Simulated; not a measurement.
# Bi started on a Zr site and a Ba vacancy in perovskite BaZrO3, 9 atoms, charge −1, part 2 of 2

PAW. The steps go on from the part before.

### Step 5. Variant: density threshold 1e-09 eV

in.yaml

```yaml
crystal:
  lattice:
    - [8.361961, 0.000000, 0.000000]
    - [0.000000, 4.180980, 0.000000]
    - [0.000000, 0.000000, 4.180980]
  atoms:
    - { symbol: Ba, position: [0.484776, 0.008285, 0.013878] }
    - { symbol: Bi, position: [0.254332, 0.497353, 0.477865], spin: 0.4 }
    - { symbol: Zr, position: [0.758271, 0.501861, 0.485151] }
    - { symbol: O, position: [0.250688, 0.477455, 0.022825], spin: 0.4 }
    - { symbol: O, position: [0.748633, 0.513943, 0.963887] }
    - { symbol: O, position: [0.000302, 0.488364, 0.512652], spin: 0.4 }
    - { symbol: O, position: [0.502279, 0.500215, 0.523557], spin: 0.4 }
    - { symbol: O, position: [0.250890, 0.977185, 0.511318], spin: 0.4 }
    - { symbol: O, position: [0.756404, 0.004794, 0.525182] }
kpoints:
  mp_grid: { grid: [2, 2, 2], shift: [0.5, 0.5, 0.5] }
hamiltonian:
  xc: pbesol
total_charge: -1
magnetization:
  spin_polarized: true
scf:
  occupations: { method: fermi_dirac, width: 0.01 }
  max_iter: 70
  convergence: { dr2_threshold: 1e-09 }
output:
  forces: true
  eigenvalues: true
  stress: true
```

Command:

```bash
> dft run in.yaml --threads 8 --pin off --max-ram 13300MiB --runs-dir r --events-out ev --progress --plain
```

What it wrote, shortened:

```text
Pseudopotentials: kind: paw
Functional definition: PBEsol
[...]
Crystal: 9 atoms, lattice volume = 146.172 Å³
Basis set: ecut = 420 eV, 2787 PW (Γ), exchange–correlation on 120×60×60 points (8 copies of the dense FFT grid, shifted against one another)
Bands: 47, of which v1, the nominal top of the filled ones, is band 37 counted from 1 (36 counted from 0)
Symmetry: 1 space group operations
Space group: P1 (ITA 1), of the structure as read, at distance tolerance 5.3e-5 Å
Magnetic group: BNS 1.1 (UNI 1), of the structure as read, at distance tolerance 5.3e-5 Å
k-points: 4 of 8 (time reversal used)
[...]
Starting moments: Σ|m| = 2 μB on 5 of 9 sites
[...]
SCF iter   1: F=—  HF=-25597.506910 eV  |F-HF|=—  |Δ(HF+E_count)|=         —  Δρ=6.37e-2 (↑6.37e-2 ↓3.80e-2)  dr2=4.65e1  dr2_m=4.65e-1  M=0.000 μB ∫|m|=0.301 μB  β_m=0.30  ethr=3.10e-3  ⟨swp⟩=12.2  Hψ=2338  notcnv=0
[...]
[... from here the SCF cycle lines were not kept, up to the last twenty ...]
[...]
WARN: the starting moments were not kept: the SCF closed with an absolute magnetisation of 5.5e-8 μB, where they sum to 2 μB in size (5 sites). That is at most 0.1 of that sum. Measured as dr2_m measures the in/out step, that magnetisation stands 3.4e-16 eV from none, at or under the [...]
SCF converged after 17 iterations
Magnetization: 0.0000 μB (37.0000 up, 37.0000 down)
Absolute magnetization: 0.0000 μB (∫|ρ↑−ρ↓|, with the PAW one-centre terms)
Spin contamination: 0.0000 ħ² per cell (⟨S²⟩ above its minimum at these occupations)
[...]
Free energy (F): -25592.752364 eV
[...]
E sigma→0 (E₀):  -25592.752364 eV
Fermi energy:    7.611325 eV
[...]
--- Forces (eV/Å), atoms counted from 1 ---
  atom   1  Ba     1.86897438    -0.24264469    -0.62811842
  atom   2  Bi    -4.38146316    -1.02674861     3.78732425
  atom   3  Zr     2.49330338     0.21305908     0.27326783
  atom   4  O      1.13328122    -0.05197813    -3.66370886
  atom   5  O     -1.41081532    -0.25404424     1.89513337
  atom   6  O      2.17924200     0.00430322    -0.17823953
  atom   7  O     -1.28528033    -0.14986722    -0.26391514
  atom   8  O      1.17491193     1.52959365     0.10460732
[...]
--- Stress (GPa, compression-positive) ---
      -10.677732      -0.559194       0.329627
       -0.559194      -2.157710       0.513543
        0.329627       0.513543       1.715026
  P = ⅓ Tr σ = -3.7068 GPa (-37.068 kbar)
--- Band table (eV; the first three rows and the last of 8) ---
[...]
```

Run time: 2.8 s. Hardware: 8 threads of Intel Xeon Platinum 8375C at 2.90GHz, shared host; peak memory 0.64 GiB.

The moments did not stay on the atoms that were seeded.

Compared with the base run, energy 0.0 meV/atom; forces by 0.000 eV/Å rms; frontier spacing 0.51 eV (base 0.51).

### Step 6. Changed settings: density threshold 0.001 eV, mixing beta 0.6

in.yaml, as its differences from that of step 5:

```diff
@@ -24,4 +24,5 @@
   occupations: { method: fermi_dirac, width: 0.01 }
-  max_iter: 70
-  convergence: { dr2_threshold: 1e-09 }
+  max_iter: 90
+  convergence: { dr2_threshold: 1e-03 }
+  mixing: { beta: 0.6 }
 output:
```

Command:

```bash
> dft run in.yaml --threads 8 --pin off --max-ram 13300MiB --runs-dir r --events-out ev --progress --plain
```

What it wrote, shortened:

```text
[... 2 set-up lines as earlier in the session ...]
[...]
Crystal: 9 atoms, lattice volume = 146.172 Å³
Basis set: ecut = 420 eV, 2787 PW (Γ), exchange–correlation on 120×60×60 points (8 copies of the dense FFT grid, shifted against one another)
Bands: 47, of which v1, the nominal top of the filled ones, is band 37 counted from 1 (36 counted from 0)
[... 2 set-up lines as earlier in the session ...]
Magnetic group: BNS 1.1 (UNI 1), of the structure as read, at distance tolerance 5.3e-5 Å
k-points: 4 of 8 (time reversal used)
[...]
Starting moments: Σ|m| = 2 μB on 5 of 9 sites
[...]
SCF iter   1: F=—  HF=-25597.506910 eV  |F-HF|=—  |Δ(HF+E_count)|=         —  Δρ=6.37e-2 (↑6.37e-2 ↓3.80e-2)  dr2=4.65e1  dr2_m=4.65e-1  M=0.000 μB ∫|m|=0.301 μB  β_m=0.60  ethr=3.10e-3  ⟨swp⟩=12.2  Hψ=2338  notcnv=0
[...]
[... from here the SCF cycle lines were not kept, up to the last twenty ...]
[...]
WARN: the starting moments were not kept: the SCF closed with an absolute magnetisation of 5.4e-6 μB, where they sum to 2 μB in size (5 sites). That is at most 0.1 of that sum. Measured as dr2_m measures the in/out step, that magnetisation stands 5.5e-12 eV from none, at or under the [...]
SCF converged after 13 iterations
Magnetization: 0.0000 μB (37.0000 up, 37.0000 down)
Absolute magnetization: 0.0000 μB (∫|ρ↑−ρ↓|, with the PAW one-centre terms)
Spin contamination: 0.0000 ħ² per cell (⟨S²⟩ above its minimum at these occupations)
[...]
Free energy (F): -25592.752364 eV
[...]
E sigma→0 (E₀):  -25592.752364 eV
Fermi energy:    7.611293 eV
[...]
--- Forces (eV/Å), atoms counted from 1 ---
  atom   1  Ba     1.86919944    -0.24267093    -0.62810551
  atom   2  Bi    -4.38172102    -1.02673632     3.78732678
  atom   3  Zr     2.49402727     0.21304137     0.27331167
  atom   4  O      1.13334130    -0.05199206    -3.66370357
  atom   5  O     -1.41082658    -0.25404427     1.89513427
  atom   6  O      2.17944867     0.00433177    -0.17832762
  atom   7  O     -1.28538959    -0.14987296    -0.26389069
  atom   8  O      1.17499256     1.52959779     0.10463567
[...]
--- Stress (GPa, compression-positive) ---
      -10.682140      -0.559280       0.329788
       -0.559281      -2.154846       0.513564
        0.329796       0.513564       1.718281
  P = ⅓ Tr σ = -3.7062 GPa (-37.062 kbar)
--- Band table (eV; the first three rows and the last of 8) ---
[...]
```

Run time: 2.8 s. Hardware: 8 threads of Intel Xeon Platinum 8375C at 2.90GHz, shared host; peak memory 0.68 GiB.

The moments did not stay on the atoms that were seeded.

Compared with the base run, energy 0.0 meV/atom; forces by 0.000 eV/Å rms; frontier spacing 0.51 eV (base 0.51). These settings lie under the recommended ones, though here the change is small.

### Step 7. Variant: smearing width 0.1 eV

in.yaml, as its differences from that of step 6:

```diff
@@ -23,6 +23,4 @@
 scf:
-  occupations: { method: fermi_dirac, width: 0.01 }
-  max_iter: 90
-  convergence: { dr2_threshold: 1e-03 }
-  mixing: { beta: 0.6 }
+  occupations: { method: fermi_dirac, width: 0.1 }
+  max_iter: 100
 output:
```

Command:

```bash
> dft run in.yaml --threads 8 --pin off --max-ram 13300MiB --runs-dir r --events-out ev --progress --plain
```

What it wrote, shortened:

```text
[... 2 set-up lines as earlier in the session ...]
[...]
Crystal: 9 atoms, lattice volume = 146.172 Å³
Basis set: ecut = 420 eV, 2787 PW (Γ), exchange–correlation on 120×60×60 points (8 copies of the dense FFT grid, shifted against one another)
Bands: 47, of which v1, the nominal top of the filled ones, is band 37 counted from 1 (36 counted from 0)
[... 2 set-up lines as earlier in the session ...]
Magnetic group: BNS 1.1 (UNI 1), of the structure as read, at distance tolerance 5.3e-5 Å
k-points: 4 of 8 (time reversal used)
[...]
Starting moments: Σ|m| = 2 μB on 5 of 9 sites
[...]
SCF iter   1: F=—  HF=-25597.503225 eV  |F-HF|=—  |Δ(HF+E_count)|=         —  Δρ=6.36e-2 (↑6.36e-2 ↓3.80e-2)  dr2=4.64e1  dr2_m=4.65e-1  M=0.002 μB ∫|m|=0.302 μB  β_m=0.30  ethr=3.10e-3  ⟨swp⟩=13.9  Hψ=2413  notcnv=0
[...]
[... from here the SCF cycle lines were not kept, up to the last twenty ...]
[...]
WARN: the starting moments were not kept: the SCF closed with an absolute magnetisation of 3.3e-7 μB, where they sum to 2 μB in size (5 sites). That is at most 0.1 of that sum. Measured as dr2_m measures the in/out step, that magnetisation stands 2.0e-14 eV from none, at or under the [...]
SCF converged after 15 iterations
Magnetization: 0.0000 μB (37.0000 up, 37.0000 down)
Absolute magnetization: 0.0000 μB (∫|ρ↑−ρ↓|, with the PAW one-centre terms)
Spin contamination: 0.0000 ħ² per cell (⟨S²⟩ above its minimum at these occupations)
[...]
Free energy (F): -25592.767396 eV
[...]
E sigma→0 (E₀):  -25592.743059 eV
Entropy (-TS):   -0.048675 eV (-5.408 meV/atom)
Fermi energy:    7.593521 eV
[...]
--- Forces (eV/Å), atoms counted from 1 ---
  atom   1  Ba     1.71765546    -0.23873547    -0.62344348
  atom   2  Bi    -4.39192688    -1.03455627     3.80208803
  atom   3  Zr     2.55367831     0.21494561     0.27495888
  atom   4  O      1.16089137    -0.05446470    -3.66615141
  atom   5  O     -1.37395095    -0.24906705     1.90130554
  atom   6  O      1.94240914     0.01498437    -0.20335536
  atom   7  O     -1.07892868    -0.14705902    -0.28476618
  atom   8  O      1.20313664     1.52742087     0.10113957
[...]
--- Stress (GPa, compression-positive) ---
      -10.230571      -0.536068       0.325121
       -0.536068      -1.791569       0.522692
        0.325121       0.522692       2.044567
  P = ⅓ Tr σ = -3.3259 GPa (-33.259 kbar)
--- Band table (eV; the first three rows and the last of 8) ---
[...]
```

Run time: 2.6 s. Hardware: 8 threads of Intel Xeon Platinum 8375C at 2.90GHz, shared host; peak memory 0.66 GiB.

The moments did not stay on the atoms that were seeded.

Change from the base: energy +1.0 meV/atom; forces by 0.070 eV/Å rms; frontier spacing 0.70 eV (base 0.51).

### Step 8. Outcome

The summary covers parts 1 to 2.

| settings | status | cycles | time | energy from base (meV/atom) | forces from base (eV/Å rms) | filled to empty level on the mesh (eV) |
| --- | --- | --- | --- | --- | --- | --- |
| base | converged | 14 | 3.4 s (8 CPU threads) | 0 | 0 | 0.51 |
| accuracy low | converged | 14 | 3.1 s (8 CPU threads) | 0.0 | 0.000 | 0.51 |
| mixer msr1 | converged | 14 | 2.8 s (8 CPU threads) | 0.0 | 0.000 | 0.51 |
| density threshold 1e-09 eV | converged | 17 | 2.8 s (8 CPU threads) | 0.0 | 0.000 | 0.51 |
| density threshold 0.001 eV, mixing beta 0.6 | converged, settings too loose | 13 | 2.8 s (8 CPU threads) | 0.0 | 0.000 | 0.51 |
| smearing width 0.1 eV | converged | 15 | 2.6 s (8 CPU threads) | +1.0 | 0.070 | 0.70 |

Among these variants the forces move most with smearing width 0.1 eV (0.070 eV/Å rms).
